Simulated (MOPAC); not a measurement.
**PM6 run of GaH2ClO2 (SMILES [OH][Ga]([OH])[Cl])**

Aim: a geometry optimisation of GaH2ClO2. 

The results are computed with MOPAC 23.2.5.

2 further runs of the same task are left out: 2 set aside as unsound or not needed.

## 1. The molecule

GaH2ClO2: 6 atoms, total charge 0, spin state singlet. SMILES: `[OH][Ga]([OH])[Cl]`. All atoms were displaced at random from a relaxed shape. The run starts from this shape.

Bond lengths: O1–Ga2 1.785 Å, Ga2–O3 1.757 Å, Ga2–Cl4 2.115 Å, O1–H5 0.973 Å, O3–H6 0.952 Å. Angles: O1–Ga2–O3 119.6°, O1–Ga2–Cl4 121.2°, O3–Ga2–Cl4 119.3°, Ga2–O1–H5 113.1°, Ga2–O3–H6 114.0°.

## 2. A structure relaxation at PM6

clgah2o2.mop reads:

```
pm6 mullik gnorm=0.01 cycles=300 bonds charge=0 disp threads=1 aux(precision=6)
ClGaH2O2, PM6
[OH][Ga]([OH])[Cl]
O -0.309271 1 1.443659 1 -0.320880 1
Ga -0.077888 1 -0.314402 1 -0.114197 1
O 1.066446 1 -0.903599 1 1.082254 1
Cl -1.156663 1 -1.705593 1 -1.286473 1
H -0.968284 1 1.664355 1 -1.002046 1
H 1.512482 1 -0.213825 1 1.563455 1
```

Started as:

```
$ mopac clgah2o2.mop
```

clgah2o2.out:

```text
MOPAC v23.2.5
PM6 CALCULATION RESULTS
[...]
 *  GNORM      - EXIT WHEN GRADIENT NORM DROPS BELOW 0.010
[...]
           Empirical Formula: H2 O2 Ga Cl  =     6 atoms
      MOLECULAR POINT GROUP   :   Cs
[...]
 CYCLE:     1 TIME:   0.008 TIME LEFT:  2.00D  GRAD.:    41.539 HEAT: -125.9873
[...]
 CYCLE:    28 TIME:   0.000 TIME LEFT:  2.00D  GRAD.:     0.009 HEAT: -127.4253
[...]
     SCF FIELD WAS ACHIEVED
[...]
                              SUM =       -127.42529 KCAL/MOL = FINAL HEAT OF FORMATION
          TOTAL ENERGY            =       -926.14733 EV
          ELECTRONIC ENERGY       =      -2049.04706 EV
          CORE-CORE REPULSION     =       1122.89973 EV
          COSMO AREA              =        111.60 SQUARE ANGSTROMS
          COSMO VOLUME            =         94.54 CUBIC ANGSTROMS
          GRADIENT NORM           =          0.00939          =       0.00383 PER ATOM
          IONIZATION POTENTIAL    =         11.874713 EV
          HOMO LUMO ENERGIES (EV) =        -11.875 -1.839
          NO. OF FILLED LEVELS    =         12
          MOLECULAR WEIGHT        =        139.2026         POINT GROUP:  Cs
[...]
                             CARTESIAN COORDINATES
   1    O       -0.271343975     1.442234725    -0.277940970
   2   Ga       -0.108469378    -0.338080737    -0.147299953
   3    O        1.070901111    -0.857682132     1.086789256
   4   Cl       -1.156849687    -1.738705167    -1.287766376
   5    H       -0.893199119     1.808440691    -0.926780090
   6    H        1.524019248    -0.141836501     1.582060951
           Empirical Formula: H2 O2 Ga Cl  =     6 atoms
      MOLECULAR POINT GROUP   :   Cs
[...]
              NET ATOMIC CHARGES AND DIPOLE CONTRIBUTIONS
  ATOM NO.   TYPE          CHARGE      No. of ELECS.   s-Pop       p-Pop       d-Pop
    1          O          -0.586586        6.5866     1.77354     4.81305
    2         Ga           0.547547        2.4525     1.08517     1.36729
    3          O          -0.537096        6.5371     1.78291     4.75418
    4         Cl          -0.100711        7.1007     1.99351     5.10487     0.00233
    5          H           0.338253        0.6617     0.66175
    6          H           0.338593        0.6614     0.66141
 DIPOLE           X         Y         Z       TOTAL
 POINT-CHG.    -0.696     0.809    -0.718     1.286
 HYBRID         0.053     0.445     0.066     0.453
 SUM           -0.643     1.253    -0.651     1.552
[...]
 * JOB ENDED NORMALLY *
[...]
```

It took 0.08 s on 1 thread of Arm Neoverse V1, shared host.

The path in brief:

| step | energy from the first frame kept (eV) | largest force (eV/Å) |
| --- | --- | --- |
| 0 | 0.0000 | 1.3802 |
| 2 | -0.0324 | 0.9551 |
| 4 | -0.0513 | 0.2343 |
| 6 | -0.0547 | 0.0586 |
| 8 | -0.0567 | 0.1107 |
| 10 | -0.0610 | 0.0837 |
| 12 | -0.0615 | 0.0399 |
| 14 | -0.0619 | 0.0229 |
| 16 | -0.0621 | 0.0216 |
| 18 | -0.0622 | 0.0138 |
| 20 | -0.0623 | 0.0064 |
| 22 | -0.0624 | 0.0009 |
| 24 | -0.0624 | 0.0008 |
| 26 | -0.0624 | 0.0007 |
| 27 | -0.0624 | 0.0002 |

After the run. Bond lengths: O1–Ga2 1.793 Å, Ga2–O3 1.784 Å, Ga2–Cl4 2.088 Å, O1–H5 0.970 Å, O3–H6 0.981 Å. Angles: O1–Ga2–O3 113.6°, O1–Ga2–Cl4 125.5°, O3–Ga2–Cl4 120.9°, Ga2–O1–H5 118.8°, Ga2–O3–H6 116.2°.

## 3. What came out

Level: PM6.

| quantity | value |
| --- | --- |
| total energy at the end | -34.03529 Eh |
| dipole moment | 1.55 D |
| HOMO energy | -11.88 eV |
| LUMO energy | -1.84 eV |
| HOMO–LUMO gap | 10.04 eV |
| heat of formation | -127.4 kcal/mol |

In words: At the final geometry: Bond lengths: O1–Ga2 1.793 Å, Ga2–O3 1.784 Å, Ga2–Cl4 2.088 Å, O1–H5 0.970 Å, O3–H6 0.981 Å. Angles: O1–Ga2–O3 113.6°, O1–Ga2–Cl4 125.5°, O3–Ga2–Cl4 120.9°, Ga2–O1–H5 118.8°, Ga2–O3–H6 116.2°. The optimisation took 27 steps and changed the energy by -0.062 eV. Mulliken charges run from -0.63 on O1 to +0.60 on Ga2.
